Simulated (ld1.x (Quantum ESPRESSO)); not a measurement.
# Tm: generating and testing a PAW potential

Aim: build the potential from the settings below, then test how well it stands in for the atom: other configurations, scattering, ghost states and the plane-wave cutoff that it needs.

Method: ld1.x (Quantum ESPRESSO) 7.5, PBE, scalar-relativistic.

## Step 1: The atom and the settings

The settings as typed:

```
element                 : thulium (Tm, Z = 69)
type                    : PAW
frozen core             : [Kr] 4d10
valence charge          : 23
reference configuration : 4f13 5s2 5p6 5d0 6s2 6p0
partial waves           : 5s (bound): rcut 1.60, rcutus 2.15 bohr; 6s (bound): rcut 1.60, rcutus 2.15 bohr; 5p (bound): rcut 1.95, rcutus 2.70 bohr; 6p (bound, empty): rcut 1.95, rcutus 2.70 bohr; 5d (bound, empty): rcut 1.85, rcutus 2.40 bohr; 5d channel at 0.45 Ry: rcut 1.85, rcutus 2.40 bohr; 4f (bound): rcut 1.15, rcutus 1.30 bohr; 4f channel at 3.4 Ry: rcut 1.15, rcutus 1.30 bohr
local potential         : all-electron potential smoothed inside 1.10 bohr (lloc = -2)
core correction         : Bessel-smoothed model core inside 1.20 bohr
augmentation charge     : BESSEL, radius 1.30 bohr
```

The outer shells as boxes (Hund's rule for the drawing; the calculation is spin-unpolarised):

```
[Kr] core
4d [↑↓][↑↓][↑↓][↑↓][↑↓]
4f [↑↓][↑↓][↑↓][↑↓][↑↓][↑↓][↑ ]
5s [↑↓]
5p [↑↓][↑↓][↑↓]
5d [  ][  ][  ][  ][  ]
6s [↑↓]
6p [  ][  ][  ]
```

The nodes and maxima of the atom's own shells, from an earlier all-electron run, set the scale for the radii.

All-electron outer shells of the reference configuration (PBE, scalar-relativistic, ld1.x):

```tsv
shell	level (eV)	outermost node (bohr)	outermost maximum (bohr)
4p	-326.31	0.26	0.49
4d	-171.61	0.24	0.50
5s	-53.37	0.59	1.10
5p	-26.90	0.63	1.26
6s	-3.87	1.49	3.33
4f	-3.09	–	0.50
6p	-1.12	1.84	4.67
5d	-0.79	0.72	2.12
```

## Step 2: Generating the potential

Tm.in

```
 &input
   title='Tm', zed=69., rel=1, dft='PBE', iswitch=3,
   config='[Xe] 4f13 5d0 6s2 6p0',
   nld=4, rlderiv=2.95, eminld=-6.0, emaxld=5.0, deld=0.02
 /
 &inputp
   pseudotype=3, lpaw=.true., tm=.true., lloc=-2, rcloc=1.10,
   nlcc=.true., new_core_ps=.true., rcore=1.20,
   which_augfun='BESSEL', rmatch_augfun=1.30,
   file_pseudopw='Tm.UPF', file_wfcaegen='ae.wfc', file_wfcncgen='nc.wfc', file_beta='beta', file_chi='chi', file_wfcusgen='us.wfc'
 /
8
5S  1  0   2.00   0.00  1.60  2.15  0.0
6S  2  0   2.00   0.00  1.60  2.15  0.0
5P  2  1   6.00   0.00  1.95  2.70  0.0
6P  3  1   0.00   0.00  1.95  2.70  0.0
5D  3  2   0.00   0.00  1.85  2.40  0.0
5D  3  2   0.00   0.45  1.85  2.40  0.0
4F  4  3  13.00   0.00  1.15  1.30  0.0
4F  4  3   0.00   3.40  1.15  1.30  0.0
 &test
   configts(1)='4f13 5s2 5p6 5d0 6s2 6p0'
 /
```

On the command line:

```bash
$ ld1.x < Tm.in > Tm.out
```

Output in Tm.out (without the banner and most projector matrices):

```text
     Program LD1 v.7.5
     --------------------------- All-electron run ----------------------------

     Tm
     scalar relativistic calculation

     atomic number is 69.00
     dft =PBE   lsd =0 sic =0 latt =0  beta=0.20 tr2=1.0E-14
     Exchange-correlation= PBE
                           (   1   4   3   4   0   0   0)
     mesh =1269 r(mesh) = 101.07810 a.u. xmin = -7.00 dx = 0.01250
     1 Ry =  13.60569312 eV, c = 137.03599908

     n l     nl                  e(Ry)          e(Ha)          e(eV)
     1 0     1S 1( 2.00)     -4357.8710     -2178.9355    -59291.8555
     2 0     2S 1( 2.00)      -735.2324      -367.6162    -10003.3462
     2 1     2P 1( 6.00)      -649.0993      -324.5496     -8831.4458
     3 0     3S 1( 2.00)      -165.2394       -82.6197     -2248.1968
     3 1     3P 1( 6.00)      -139.1623       -69.5812     -1893.3997
     4 0     4S 1( 2.00)       -32.5497       -16.2749      -442.8614
     4 1     4P 1( 6.00)       -23.9831       -11.9915      -326.3060
     3 2     3D 1(10.00)      -106.9927       -53.4964     -1455.7104
     5 0     5S 1( 2.00)        -3.9229        -1.9615       -53.3744
     5 1     5P 1( 6.00)        -1.9771        -0.9886       -26.9003
     4 2     4D 1(10.00)       -12.6128        -6.3064      -171.6056
     4 3     4F 1(13.00)        -0.2272        -0.1136        -3.0906
     5 2     5D 1( 0.00)        -0.0579        -0.0290        -0.7884
     6 0     6S 1( 2.00)        -0.2847        -0.1424        -3.8741
     6 1     6P 1( 0.00)        -0.0823        -0.0411        -1.1196

     final scf error:  8.8E-15 reached in  29 iterations

     Etot =  -27134.947358 Ry,  -13567.473679 Ha, -369189.766667 eV

     Ekin =   29498.065845 Ry,   14749.032923 Ha,  401341.631609 eV
     Encl =  -66698.679213 Ry,  -33349.339606 Ha, -907481.761078 eV
     Eh   =   10635.946522 Ry,    5317.973261 Ha,  144709.424448 eV
     Exc  =    -570.280512 Ry,    -285.140256 Ha,   -7759.061647 eV

     normalization and overlap integrals

     s(1S/1S) =  1.000000  <r> =   0.0200  <r2> =    0.0005  r(max) =   0.0126
     s(2S/2S) =  1.000000  <r> =   0.0849  <r2> =    0.0085  r(max) =   0.0718
     s(2P/2P) =  1.000000  <r> =   0.0754  <r2> =    0.0069  r(max) =   0.0588
     s(3S/3S) =  1.000000  <r> =   0.2209  <r2> =    0.0558  r(max) =   0.2026
     s(3P/3P) =  1.000000  <r> =   0.2203  <r2> =    0.0562  r(max) =   0.2001
     s(4S/4S) =  1.000000  <r> =   0.4978  <r2> =    0.2798  r(max) =   0.4623
     s(4P/4P) =  1.000000  <r> =   0.5284  <r2> =    0.3178  r(max) =   0.4860
     s(3D/3D) =  1.000000  <r> =   0.1999  <r2> =    0.0469  r(max) =   0.1638
     s(5S/5S) =  1.000000  <r> =   1.2303  <r2> =    1.7071  r(max) =   1.0952
     s(5P/5P) =  1.000000  <r> =   1.4735  <r2> =    2.4818  r(max) =   1.2566
     s(4D/4D) =  1.000000  <r> =   0.5716  <r2> =    0.3795  r(max) =   0.4983
     s(4F/4F) =  1.000001  <r> =   0.8112  <r2> =    0.9293  r(max) =   0.4983
     s(5D/5D) =  1.000000  <r> =   3.7898  <r2> =   19.1453  r(max) =   2.1242
     s(6S/6S) =  1.000000  <r> =   3.9716  <r2> =   18.0393  r(max) =   3.3314
     s(6P/6P) =  1.000000  <r> =   5.8760  <r2> =   40.1292  r(max) =   4.6688

     ------------------------ End of All-electron run ------------------------

     --------------------- Generating PAW atomic setup --------------------

      Generating local potential from pseudized AE potential:
      Matching radius rcloc =   1.1000
      Enforcing V''(0)=0 (lloc=-2)

      Local pseudo, rcloc= 1.095 Estimated cut-off energy=    26.42 Ry

      Computing core charge for nlcc:

       r > 1.21 : true rho core
      Core charge pseudized with two Bessel functions
      Integrated core pseudo-charge :   5.92
      Wfc-us  5S rcutus= 2.151  Estimated cut-off energy=    12.13 Ry
      Wfc-us  6S rcutus= 2.151  Estimated cut-off energy=    24.65 Ry
      Wfc-us  5P rcutus= 2.694  Estimated cut-off energy=    11.99 Ry
      Wfc-us  6P rcutus= 2.694  Estimated cut-off energy=    22.51 Ry
      Wfc-us  5D rcutus= 2.377  Estimated cut-off energy=    19.73 Ry
      Wfc-us  5D rcutus= 2.377  Estimated cut-off energy=    21.20 Ry
      Wfc-us  4F rcutus= 1.305  Estimated cut-off energy=    93.47 Ry
      Wfc-us  4F rcutus= 1.305  Estimated cut-off energy=    79.80 Ry

     Required augmentation: BESSEL   radius:    1.300000
     Suggested rho cutoff for augmentation:  90.84 Ry

     Estimated PAW energy = -946.593124 Ryd

     The PAW screened D coefficients
     8.99007     5.92635     0.00000     0.00000     0.00000     0.00000
     0.00000     0.00000
     5.92635     3.32196     0.00000     0.00000     0.00000     0.00000
     0.00000     0.00000
     0.00000     0.00000    -0.17468     1.24370     0.00000     0.00000
     0.00000     0.00000
     0.00000     0.00000     1.24370     1.02529     0.00000     0.00000
     0.00000     0.00000
     0.00000     0.00000     0.00000     0.00000     0.12399     0.13316
     0.00000     0.00000
     0.00000     0.00000     0.00000     0.00000     0.13316     0.14559
     0.00000     0.00000
     0.00000     0.00000     0.00000     0.00000     0.00000     0.00000
    -2.27937    -0.05507
     0.00000     0.00000     0.00000     0.00000     0.00000     0.00000
    -0.05507     0.79930

     The PAW descreened D coefficients (US)
     4.14600    -0.51387     0.00000     0.00000     0.00000     0.00000
     0.00000     0.00000
    -0.51387    -0.72854     0.00000     0.00000     0.00000     0.00000
     0.00000     0.00000
     0.00000     0.00000    11.51890    -3.21788     0.00000     0.00000
     0.00000     0.00000
     0.00000     0.00000    -3.21788    -3.71917     0.00000     0.00000
     0.00000     0.00000
     0.00000     0.00000     0.00000     0.00000     0.47223     0.57716
     0.00000     0.00000
     0.00000     0.00000     0.00000     0.00000     0.57716     0.68500
     0.00000     0.00000
     0.00000     0.00000     0.00000     0.00000     0.00000     0.00000
     7.40218     5.58056
     0.00000     0.00000     0.00000     0.00000     0.00000     0.00000
     5.58056     3.90938

     ------------------- End of pseudopotential generation -------------------

     [... the all-electron block is printed once more ...]


     Computing logarithmic derivative in   2.95844
     Computing logarithmic derivative in   2.95844
     Computing the partial wave expansion
     R is outside the sphere for l=    0 j= 0.00
     R is outside the sphere for l=    0 j= 0.00
     R is outside the sphere for l=    1 j= 0.00
     R is outside the sphere for l=    1 j= 0.00
     R is outside the sphere for l=    2 j= 0.00
     R is outside the sphere for l=    2 j= 0.00
     R is outside the sphere for l=    3 j= 0.00
     R is outside the sphere for l=    3 j= 0.00

     ---------------------- Testing the pseudopotential ----------------------

     Tm
     scalar relativistic calculation

     atomic number is 69.00   valence charge is 23.00
     dft = SLA  PW   PBX  PBC   lsd =0 sic =0 latt =0  beta=0.20 tr2=1.0E-14
     mesh =1269 r(mesh) = 101.07810 xmin = -7.00 dx = 0.01250

     n l     nl             e AE (Ry)        e PS (Ry)    De AE-PS (Ry)
     4 3     4F   1(13.00)       -0.22716       -0.22745        0.00029
     1 0     5S   1( 2.00)       -3.92295       -3.92318        0.00023
     2 1     5P   1( 6.00)       -1.97713       -1.97735        0.00021
     3 2     5D   1( 0.00)       -0.05795       -0.05805        0.00010
     2 0     6S   1( 2.00)       -0.28474       -0.28482        0.00008
     3 1     6P   1( 0.00)       -0.08229       -0.08234        0.00005

     eps = 5.2E-15  iter = 23

     Etot =  -27134.947358 Ry,  -13567.473679 Ha, -369189.766667 eV
     Etotps =  -946.593035 Ry,    -473.296518 Ha,  -12879.054350 eV

     Ekin =     801.440504 Ry,     400.720252 Ha,   10904.153558 eV
     Encl =   -1602.040590 Ry,    -801.020295 Ha,  -21796.872639 eV
     Ehrt =     424.287092 Ry,     212.143546 Ha,    5772.719968 eV
     Ecxc =    -570.280041 Ry,    -285.140021 Ha,   -7759.055238 eV
     (Ecc =     -11.491010 Ry,      -5.745505 Ha,    -156.343150 eV)

     ---------------------- End of pseudopotential test ----------------------
```

Wall time 2.4 s (1 thread of Neoverse-V1, shared host). (Generation and the later configuration tests together.)

All-electron and pseudo partial waves u(r) = r·R(r), from the program's wave files:

```
r (bohr)    6p AE    6p PS    5d AE   5d PS
   0.135   0.0568   0.0197   0.1201  0.0009
   0.270  -0.0191   0.0755  -0.0596  0.0071
   0.405  -0.0956   0.1584  -0.1839  0.0230
   0.540  -0.0531   0.2552  -0.1494  0.0514
   0.675   0.0323   0.3506  -0.0389  0.0927
   0.810   0.1067   0.4298   0.0854  0.1454
   0.945   0.1528   0.4812   0.1968  0.2061
   1.080   0.1704   0.4975   0.2876  0.2700
   1.215   0.1650   0.4772   0.3576  0.3319
   1.350   0.1431   0.4239   0.4095  0.3872
   1.485   0.1102   0.3456   0.4465  0.4325
   1.620   0.0708   0.2527   0.4718  0.4659
   1.755   0.0280   0.1558   0.4880  0.4876
   1.890  -0.0159   0.0641   0.4974  0.4992
   2.025  -0.0594  -0.0161   0.5017  0.5034
   2.160  -0.1015  -0.0824   0.5023  0.5029
   2.295  -0.1414  -0.1353   0.5001  0.5001
   2.430  -0.1790  -0.1779   0.4959  0.4959
   2.565  -0.2139  -0.2139   0.4904  0.4904
   2.700  -0.2462  -0.2462   0.4839  0.4839
   2.835  -0.2757  -0.2757   0.4768  0.4768
   2.970  -0.3027  -0.3027   0.4692  0.4692
   3.105  -0.3271  -0.3271   0.4614  0.4614
   3.240  -0.3490  -0.3490   0.4533  0.4533
   3.375  -0.3685  -0.3685   0.4450  0.4450
   3.510  -0.3855  -0.3855   0.4364  0.4364
```

## Step 3: Testing the new file in other configurations

Tm.test.in

```
 &input
   title='Tm', zed=69., rel=1, dft='PBE', iswitch=2,
   config='[Xe] 4f13 5d0 6s2 6p0'
 /
 &test
   file_pseudo='Tm.UPF', nconf=8,
   configts(1)='4f13 5s2 5p6 5d0 6s2 6p0',
   configts(2)='4f13 5s2 5p6 5d0 6s1 6p0',
   configts(3)='4f13 5s2 5p6 5d0 6s0 6p0',
   configts(4)='4f12 5s2 5p6 5d0 6s0 6p0',
   configts(5)='4f13 5s2 5p6 5d0 6s0 6p1',
   configts(6)='4f12 5s2 5p6 5d1 6s2 6p0',
   configts(7)='4f13 5s2 5p6 5d0.5 6s1.5 6p0',
   configts(8)='4f13 5s2 5p5 5d0 6s2 6p0'
 /
```

On the command line:

```bash
$ ld1.x < Tm.test.in > Tm.test.out
```

Tm.test.out, the pseudopotential blocks:

```text
     ---------------------- Testing the pseudopotential ----------------------

     Tm
     scalar relativistic calculation

     atomic number is 69.00   valence charge is 23.00
     dft =SLA  PW   PBX  PBC   lsd =0 sic =0 latt =0  beta=0.20 tr2=1.0E-14
     mesh =1269 r(mesh) = 101.07810 xmin = -7.00 dx = 0.01250

     n l     nl             e AE (Ry)        e PS (Ry)    De AE-PS (Ry)
     4 3     4F   1(13.00)       -0.22716       -0.22745        0.00029
     1 0     5S   1( 2.00)       -3.92295       -3.92318        0.00023
     2 1     5P   1( 6.00)       -1.97713       -1.97735        0.00021
     3 2     5D   1( 0.00)       -0.05795       -0.05805        0.00010
     2 0     6S   1( 2.00)       -0.28474       -0.28482        0.00008
     3 1     6P   1( 0.00)       -0.08229       -0.08234        0.00005

     eps = 7.6E-15  iter = 23

     Etot =  -27134.947358 Ry,  -13567.473679 Ha, -369189.766667 eV
     Etotps =  -946.593038 Ry,    -473.296519 Ha,  -12879.054387 eV

     Ekin =     801.440500 Ry,     400.720250 Ha,   10904.153505 eV
     Encl =   -1602.040590 Ry,    -801.020295 Ha,  -21796.872632 eV
     Ehrt =     424.287093 Ry,     212.143546 Ha,    5772.719978 eV
     Ecxc =    -570.280041 Ry,    -285.140021 Ha,   -7759.055238 eV
     (Ecc =     -11.491010 Ry,      -5.745505 Ha,    -156.343150 eV)

     ---------------------- End of pseudopotential test ----------------------

     ---------------------- Testing the pseudopotential ----------------------

     Tm
     scalar relativistic calculation

     atomic number is 69.00   valence charge is 23.00
     dft =SLA  PW   PBX  PBC   lsd =0 sic =0 latt =0  beta=0.20 tr2=1.0E-14
     mesh =1269 r(mesh) = 101.07810 xmin = -7.00 dx = 0.01250

     n l     nl             e AE (Ry)        e PS (Ry)    De AE-PS (Ry)
     4 3     4F   1(13.00)       -0.71642       -0.71708        0.00066
     1 0     5S   1( 2.00)       -4.41771       -4.41851        0.00080
     2 1     5P   1( 6.00)       -2.47088       -2.47162        0.00074
     3 2     5D   1( 0.00)       -0.48238       -0.48249        0.00011
     2 0     6S   1( 1.00)       -0.67366       -0.67367        0.00002
     3 1     6P   1( 0.00)       -0.40459       -0.40506        0.00048

     eps = 3.5E-15  iter = 18

     Etot =  -27134.472786 Ry,  -13567.236393 Ha, -369183.309784 eV
     Etotps =  -946.118268 Ry,    -473.059134 Ha,  -12872.594817 eV
     dEtot_ae =       0.474572 Ry
     dEtot_ps =       0.474770 Ry,   Delta E=      -0.000198 Ry

     Ekin =     801.052532 Ry,     400.526266 Ha,   10898.874924 eV
     Encl =   -1590.469657 Ry,    -795.234828 Ha,  -21639.442069 eV
     Ehrt =     413.292444 Ry,     206.646222 Ha,    5623.130162 eV
     Ecxc =    -569.993588 Ry,    -284.996794 Ha,   -7755.157835 eV
     (Ecc =     -11.491010 Ry,      -5.745505 Ha,    -156.343150 eV)

     ---------------------- End of pseudopotential test ----------------------

     ---------------------- Testing the pseudopotential ----------------------

     Tm
     scalar relativistic calculation

     atomic number is 69.00   valence charge is 23.00
     dft =SLA  PW   PBX  PBC   lsd =0 sic =0 latt =0  beta=0.20 tr2=1.0E-14
     mesh =1269 r(mesh) = 101.07810 xmin = -7.00 dx = 0.01250

     n l     nl             e AE (Ry)        e PS (Ry)    De AE-PS (Ry)
     4 3     4F   1(13.00)       -1.29020       -1.28674       -0.00346
     1 0     5S   1( 2.00)       -4.99841       -4.99766       -0.00075
     2 1     5P   1( 6.00)       -3.04736       -3.04715       -0.00021
     3 2     5D   1( 0.00)       -0.98717       -0.98704       -0.00013
     2 0     6S   1( 0.00)       -1.10751       -1.10757        0.00006
     3 1     6P   1( 0.00)       -0.76244       -0.76830        0.00586  !

     eps = 2.0E-15  iter = 21

     Etot =  -27133.583487 Ry,  -13566.791744 Ha, -369171.210254 eV
     Etotps =  -945.228596 Ry,    -472.614298 Ha,  -12860.490213 eV
     dEtot_ae =       1.363871 Ry
     dEtot_ps =       1.364442 Ry,   Delta E=      -0.000570 Ry

     Ekin =     800.691832 Ry,     400.345916 Ha,   10893.967347 eV
     Encl =   -1577.183488 Ry,    -788.591744 Ha,  -21458.674543 eV
     Ehrt =     400.971931 Ry,     200.485965 Ha,    5455.501042 eV
     Ecxc =    -569.708870 Ry,    -284.854435 Ha,   -7751.284060 eV
     (Ecc =     -11.491010 Ry,      -5.745505 Ha,    -156.343150 eV)

     ---------------------- End of pseudopotential test ----------------------
```

5 tests gave no usable energy difference (4f12 5s2 5p6 5d0 6s0 6p0; 4f13 5s2 5p6 5d0 6s0 6p1; 4f12 5s2 5p6 5d1 6s2 6p0; 4f13 5s2 5p6 5d0.5 6s1.5 6p0; others); the test run stopped with "negative rho".

Energies count from the reference configuration 4f13 5s2 5p6 5d0 6s2 6p0; the error is all-electron less pseudo.

| valence configuration | charge | ΔE all-electron (eV) | error AE − PS (meV) |
| --- | --- | --- | --- |
| 4f13 5s2 5p6 5d0 6s1 6p0 | +1 | 6.457 | -2.7 |
| 4f13 5s2 5p6 5d0 6s0 6p0 | +2 | 18.556 | -7.8 |

## Step 4: Scattering by logarithmic derivatives

Taken from the files of the generation run. The phase is arctan(r·u′/u) with u = r·R, unwrapped, with energies in Ry. A pole is an energy at which the radial function vanishes at the test radius. The pseudo phase is shifted by a multiple of π to meet the all-electron one at the reference energy. Levels narrower than the energy grid can be missing from the poles. Left out: p, where the overlap operator is not positive , so their phases aren't trusted. The last column is the largest difference on the grid between −1 and +1 Ry.

| channel | radius (bohr) | reference (Ry) | poles AE | poles PS | window around the reference with phases within 0.05 rad (Ry) | largest difference near zero (rad) |
| --- | --- | --- | --- | --- | --- | --- |
| s | 2.96 | -0.28 | -3.90, 2.08 | -3.90, 1.77, 2.27 | below 1.8 | 0.002 |
| d | 2.96 | -0.06 | 0.71 | 0.71 | below 2.6 | 0.001 |
| f | 2.96 | -0.23 | -0.20, 3.53 | -0.20, 3.53 | the whole range | 0.002 |

Phases (rad) along the scan:

```csv
E (Ry),f AE,f PS,d AE,d PS
-6.00,1.441,1.441,1.432,1.432
-5.48,1.435,1.435,1.425,1.425
-4.96,1.429,1.429,1.418,1.418
-4.44,1.423,1.423,1.409,1.409
-3.92,1.415,1.415,1.398,1.398
-3.40,1.405,1.405,1.385,1.385
-2.88,1.394,1.394,1.368,1.368
-2.36,1.380,1.380,1.345,1.345
-1.84,1.362,1.362,1.311,1.311
-1.32,1.338,1.338,1.255,1.254
-0.80,1.300,1.300,1.132,1.132
-0.28,1.028,1.026,0.593,0.593
0.24,-1.915,-1.915,-1.244,-1.244
0.76,-2.068,-2.068,-1.589,-1.589
1.28,-2.479,-2.479,-1.726,-1.727
1.80,-3.713,-3.712,-1.863,-1.866
2.32,-4.381,-4.380,-2.136,-2.151
2.84,-4.585,-4.585,-3.123,-3.241
3.36,-4.687,-4.687,-4.186,-4.250
3.88,-4.759,-4.759,-4.466,-4.505
4.40,-4.828,-4.828,-4.579,-4.613
4.92,-4.923,-4.922,-4.642,-4.681
```

## Step 5: Cutoff and ghost test in a Bessel basis

This step uses the generator's waves and projectors in a separate script. Basis: spherical Bessel functions vanishing at 20 bohr, q² up to the cutoff; potential fixed at the reference.

No cutoffs are read. The overlap operator is not positive in p (lowest eigenvalue -0.605), so the test is not defined there. The ghost test is not conclusive.

## Step 6: Results

| quantity | value |
| --- | --- |
| cutoffs | not determined |
| bound ghosts | not determined |
| largest test error (AE − PS) | -7.8 meV, for 4f13 5s2 5p6 5d0 6s0 6p0 (5 tests unsolved) |
| largest phase difference near zero energy, channels read | 0.002 rad |
| lowest eigenvalue of the overlap (Bessel basis) | -0.605 (p) |

The overlap operator is not positive definite in p, so a plane-wave run would break down once the basis is large enough. The worst unpolarised test, 4f13 5s2 5p6 5d0 6s0 6p0, is off by 7.8 meV on 18.6 eV; by total energies transferability rates as good where solved. The test run broke off, so later configurations gave nothing; the verdict rests on few tests. No cutoffs are read. Ghosts could not be judged. 
